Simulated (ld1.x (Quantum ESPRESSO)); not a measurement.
# Pseudopotential generation for tungsten: PAW, LDA (PW92)

Task: generate the file, and judge it by its errors in other configurations, its logarithmic derivatives, its ghosts and its cutoff.

The numbers are computed with ld1.x (Quantum ESPRESSO) 7.5 (LDA (PW92), scalar-relativistic, spin-unpolarised reference atom).

### 1 The atom and the settings

The settings as typed:

| Quantity | Value |
| --- | --- |
| element | tungsten (W, Z = 74) |
| type | PAW |
| frozen core | [Kr] 4d10 4f14 5s2 |
| valence charge | 12 |
| reference configuration | 5p6 5d5 6s1 6p0 |
| partial waves | 6s (bound): rcut 2.10, rcutus 2.80 bohr; 6s channel at 0.8 Ry: rcut 2.10, rcutus 2.80 bohr; 5p (bound): rcut 1.90, rcutus 2.35 bohr; 6p (bound, empty): rcut 1.90, rcutus 2.35 bohr; 5d (bound): rcut 1.85, rcutus 2.30 bohr; 5d channel at 2.65 Ry: rcut 1.85, rcutus 2.30 bohr |
| local potential | all-electron potential smoothed inside 1.85 bohr (lloc = -1) |
| core correction | Bessel-smoothed model core inside 1.65 bohr |
| augmentation charge | BESSEL, radius 1.90 bohr |

The outer shells as boxes (Hund's rule for the drawing; the calculation is spin-unpolarised):

```
[Kr] core
4d [↑↓][↑↓][↑↓][↑↓][↑↓]
4f [↑↓][↑↓][↑↓][↑↓][↑↓][↑↓][↑↓]
5s [↑↓]
5p [↑↓][↑↓][↑↓]
5d [↑ ][↑ ][↑ ][↑ ][↑ ]
6s [↑ ]
6p [  ][  ][  ]
```

The nodes and maxima of the atom's own shells, from an earlier all-electron run, set the scale for the radii.

All-electron outer shells of the reference configuration (LDA (PW92), scalar-relativistic, ld1.x):

| shell | level (eV) | outermost node (bohr) | outermost maximum (bohr) |
| --- | --- | --- | --- |
| 5s | -77.38 | 0.53 | 0.96 |
| 5p | -41.60 | 0.57 | 1.09 |
| 4f | -31.51 | – | 0.43 |
| 6s | -5.36 | 1.28 | 2.71 |
| 5d | -3.52 | 0.63 | 1.52 |
| 6p | -1.25 | 1.55 | 3.89 |

### 2 The generation run

File W.in:

```
 &input
   title='W', zed=74., rel=1, dft='PW', iswitch=3,
   config='[Xe] 4f14 5d5 6s1 6p0',
   nld=3, rlderiv=3.05, eminld=-5.0, emaxld=5.0, deld=0.02
 /
 &inputp
   pseudotype=3, lpaw=.true., tm=.true., lloc=-1, rcloc=1.85,
   nlcc=.true., new_core_ps=.true., rcore=1.65,
   which_augfun='BESSEL', rmatch_augfun=1.90,
   file_pseudopw='W.UPF', file_wfcaegen='ae.wfc', file_wfcncgen='nc.wfc', file_beta='beta', file_chi='chi', file_wfcusgen='us.wfc'
 /
6
6S  1  0   1.00   0.00  2.10  2.80  0.0
6S  1  0   0.00   0.80  2.10  2.80  0.0
5P  2  1   6.00   0.00  1.90  2.35  0.0
6P  3  1   0.00   0.00  1.90  2.35  0.0
5D  3  2   5.00   0.00  1.85  2.30  0.0
5D  3  2   0.00   2.65  1.85  2.30  0.0
 &test
   configts(1)='5p6 5d5 6s1 6p0'
 /
```

Command:

```
$ ld1.x < W.in > W.out
```

Output in W.out (without the banner and most projector matrices):

```text
     Program LD1 v.7.5
     --------------------------- All-electron run ----------------------------

     W
     scalar relativistic calculation

     atomic number is 74.00
     dft =PW   lsd =0 sic =0 latt =0  beta=0.20 tr2=1.0E-14
     Exchange-correlation= PW
                           (   1   4   0   0   0   0   0)
     mesh =1273 r(mesh) =  99.08072 a.u. xmin = -7.00 dx = 0.01250
     1 Ry =  13.60569312 eV, c = 137.03599908

     n l     nl                  e(Ry)          e(Ha)          e(eV)
     1 0     1S 1( 2.00)     -5103.5863     -2551.7931    -69437.8289
     2 0     2S 1( 2.00)      -880.8339      -440.4169    -11984.3555
     2 1     2P 1( 6.00)      -770.5792      -385.2896    -10484.2639
     3 0     3S 1( 2.00)      -202.7152      -101.3576     -2758.0809
     3 1     3P 1( 6.00)      -170.0713       -85.0356     -2313.9376
     4 0     4S 1( 2.00)       -41.6563       -20.8282      -566.7632
     4 1     4P 1( 6.00)       -30.9441       -15.4720      -421.0154
     3 2     3D 1(10.00)      -132.4666       -66.2333     -1802.2992
     5 0     5S 1( 2.00)        -5.6876        -2.8438       -77.3831
     5 1     5P 1( 6.00)        -3.0572        -1.5286       -41.5955
     4 2     4D 1(10.00)       -17.3679        -8.6839      -236.3017
     4 3     4F 1(14.00)        -2.3162        -1.1581       -31.5130
     5 2     5D 1( 5.00)        -0.2586        -0.1293        -3.5191
     6 0     6S 1( 1.00)        -0.3942        -0.1971        -5.3627
     6 1     6P 1( 0.00)        -0.0918        -0.0459        -1.2491

     final scf error:  8.8E-16 reached in  28 iterations

     Etot =  -32266.076174 Ry,  -16133.038087 Ha, -439002.330705 eV

     Ekin =   35550.276115 Ry,   17775.138058 Ha,  483686.147260 eV
     Encl =  -79811.528018 Ry,  -39905.764009 Ha,-1085891.157888 eV
     Eh   =   12621.920817 Ry,    6310.960408 Ha,  171729.981254 eV
     Exc  =    -626.745088 Ry,    -313.372544 Ha,   -8527.301330 eV

     normalization and overlap integrals

     s(1S/1S) =  1.000000  <r> =   0.0184  <r2> =    0.0005  r(max) =   0.0115
     s(2S/2S) =  1.000000  <r> =   0.0776  <r2> =    0.0071  r(max) =   0.0661
     s(2P/2P) =  1.000000  <r> =   0.0695  <r2> =    0.0059  r(max) =   0.0541
     s(3S/3S) =  1.000000  <r> =   0.2012  <r2> =    0.0463  r(max) =   0.1865
     s(3P/3P) =  1.000000  <r> =   0.2014  <r2> =    0.0470  r(max) =   0.1842
     s(4S/4S) =  1.000000  <r> =   0.4498  <r2> =    0.2284  r(max) =   0.4204
     s(4P/4P) =  1.000000  <r> =   0.4783  <r2> =    0.2603  r(max) =   0.4419
     s(3D/3D) =  1.000000  <r> =   0.1824  <r2> =    0.0390  r(max) =   0.1490
     s(5S/5S) =  1.000000  <r> =   1.0678  <r2> =    1.2825  r(max) =   0.9593
     s(5P/5P) =  1.000000  <r> =   1.2544  <r2> =    1.7885  r(max) =   1.0870
     s(4D/4D) =  1.000000  <r> =   0.5116  <r2> =    0.3034  r(max) =   0.4531
     s(4F/4F) =  1.000000  <r> =   0.6082  <r2> =    0.4656  r(max) =   0.4257
     s(5D/5D) =  1.000000  <r> =   2.1843  <r2> =    5.9489  r(max) =   1.5234
     s(6S/6S) =  1.000000  <r> =   3.2517  <r2> =   12.1126  r(max) =   2.7073
     s(6P/6P) =  1.000000  <r> =   4.9819  <r2> =   29.2094  r(max) =   3.8901

     ------------------------ End of All-electron run ------------------------

     --------------------- Generating PAW atomic setup --------------------

      Generating local potential from pseudized AE potential:
      Matching radius rcloc =   1.8500

      Local pseudo, rcloc= 1.861 Estimated cut-off energy=     7.26 Ry

      Computing core charge for nlcc:

       r > 1.66 : true rho core
      Core charge pseudized with two Bessel functions
      Integrated core pseudo-charge :   5.44
      Wfc-us  6S rcutus= 2.776  Estimated cut-off energy=     5.83 Ry
      Wfc-us  6S rcutus= 2.776  Estimated cut-off energy=     8.10 Ry
      Wfc-us  5P rcutus= 2.330  Estimated cut-off energy=    16.19 Ry
      Wfc-us  6P rcutus= 2.330  Estimated cut-off energy=    30.33 Ry
      Wfc-us  5D rcutus= 2.273  Estimated cut-off energy=    22.22 Ry
      Wfc-us  5D rcutus= 2.273  Estimated cut-off energy=    41.17 Ry

     Required augmentation: BESSEL   radius:    1.900000
     Suggested rho cutoff for augmentation:  27.28 Ry

     Estimated PAW energy = -700.696688 Ryd

     The PAW screened D coefficients
     1.06825     1.12408     0.00000     0.00000     0.00000     0.00000
     1.12408     1.19564     0.00000     0.00000     0.00000     0.00000
     0.00000     0.00000    -1.48268     0.79051     0.00000     0.00000
     0.00000     0.00000     0.79051     0.37450     0.00000     0.00000
     0.00000     0.00000     0.00000     0.00000    -0.13405     0.16173
     0.00000     0.00000     0.00000     0.00000     0.16173    -1.07755

     The PAW descreened D coefficients (US)
    -0.10641    -0.10523     0.00000     0.00000     0.00000     0.00000
    -0.10523    -0.09424     0.00000     0.00000     0.00000     0.00000
     0.00000     0.00000     2.72141    -0.71383     0.00000     0.00000
     0.00000     0.00000    -0.71383    -1.48356     0.00000     0.00000
     0.00000     0.00000     0.00000     0.00000     0.90967    -0.62515
     0.00000     0.00000     0.00000     0.00000    -0.62515    -4.17976

     ------------------- End of pseudopotential generation -------------------

     [... the all-electron block is printed once more ...]


     Computing logarithmic derivative in   3.04867
     Computing logarithmic derivative in   3.04867
     Computing the partial wave expansion
     R is outside the sphere for l=    0 j= 0.00
     R is outside the sphere for l=    0 j= 0.00
     R is outside the sphere for l=    1 j= 0.00
     R is outside the sphere for l=    1 j= 0.00
     R is outside the sphere for l=    2 j= 0.00
     R is outside the sphere for l=    2 j= 0.00

     ---------------------- Testing the pseudopotential ----------------------

     W
     scalar relativistic calculation

     atomic number is 74.00   valence charge is 12.00
     dft = SLA  PW   NOGX NOGC   lsd =0 sic =0 latt =0  beta=0.20 tr2=1.0E-14
     mesh =1273 r(mesh) =  99.08072 xmin = -7.00 dx = 0.01250

     n l     nl             e AE (Ry)        e PS (Ry)    De AE-PS (Ry)
     2 1     5P   1( 6.00)       -3.05721       -3.05722        0.00000
     3 2     5D   1( 5.00)       -0.25865       -0.25865        0.00000
     1 0     6S   1( 1.00)       -0.39415       -0.39416        0.00000
     3 1     6P   1( 0.00)       -0.09181       -0.09181       -0.00000

     eps = 4.2E-15  iter =  4

     Etot =  -32266.076174 Ry,  -16133.038087 Ha, -439002.330705 eV
     Etotps =  -700.696666 Ry,    -350.348333 Ha,   -9533.463806 eV

     Ekin =     190.138601 Ry,      95.069301 Ha,    2586.967459 eV
     Encl =    -339.261232 Ry,    -169.630616 Ha,   -4615.884213 eV
     Ehrt =      75.170954 Ry,      37.585477 Ha,    1022.752927 eV
     Ecxc =    -626.744988 Ry,    -313.372494 Ha,   -8527.299979 eV
     (Ecc =      -6.905819 Ry,      -3.452910 Ha,     -93.958455 eV)

     ---------------------- End of pseudopotential test ----------------------
```

It took 3.7 s on 1 thread of Neoverse-V1, shared host. This counts the later configuration tests of the new file too.

Partial waves on a coarse radial grid (AE all-electron, PS pseudo):

```
r (bohr)    6s AE   6s PS    5d AE   5d PS
   0.140  -0.1228  0.0395   0.1858  0.0019
   0.280   0.1182  0.0793  -0.1928  0.0150
   0.420   0.1412  0.1193  -0.3033  0.0478
   0.560  -0.0668  0.1598  -0.1291  0.1048
   0.700  -0.2363  0.2008   0.1194  0.1852
   0.840  -0.2906  0.2421   0.3402  0.2831
   0.980  -0.2483  0.2837   0.5047  0.3889
   1.120  -0.1480  0.3252   0.6139  0.4909
   1.260  -0.0225  0.3663   0.6782  0.5785
   1.400   0.1065  0.4065   0.7091  0.6435
   1.540   0.2264  0.4452   0.7163  0.6818
   1.680   0.3309  0.4818   0.7073  0.6943
   1.820   0.4178  0.5155   0.6877  0.6854
   1.960   0.4871  0.5458   0.6614  0.6621
   2.100   0.5399  0.5720   0.6312  0.6316
   2.240   0.5782  0.5934   0.5990  0.5990
   2.380   0.6037  0.6095   0.5660  0.5660
   2.520   0.6185  0.6200   0.5332  0.5332
   2.660   0.6243  0.6244   0.5011  0.5011
   2.800   0.6227  0.6227   0.4700  0.4700
   2.940   0.6151  0.6151   0.4403  0.4403
   3.080   0.6027  0.6027   0.4119  0.4119
   3.220   0.5867  0.5867   0.3850  0.3850
   3.360   0.5677  0.5677   0.3596  0.3596
   3.500   0.5467  0.5467   0.3357  0.3357
   3.640   0.5241  0.5241   0.3131  0.3131
```

(Continued in part 2 of 2.)
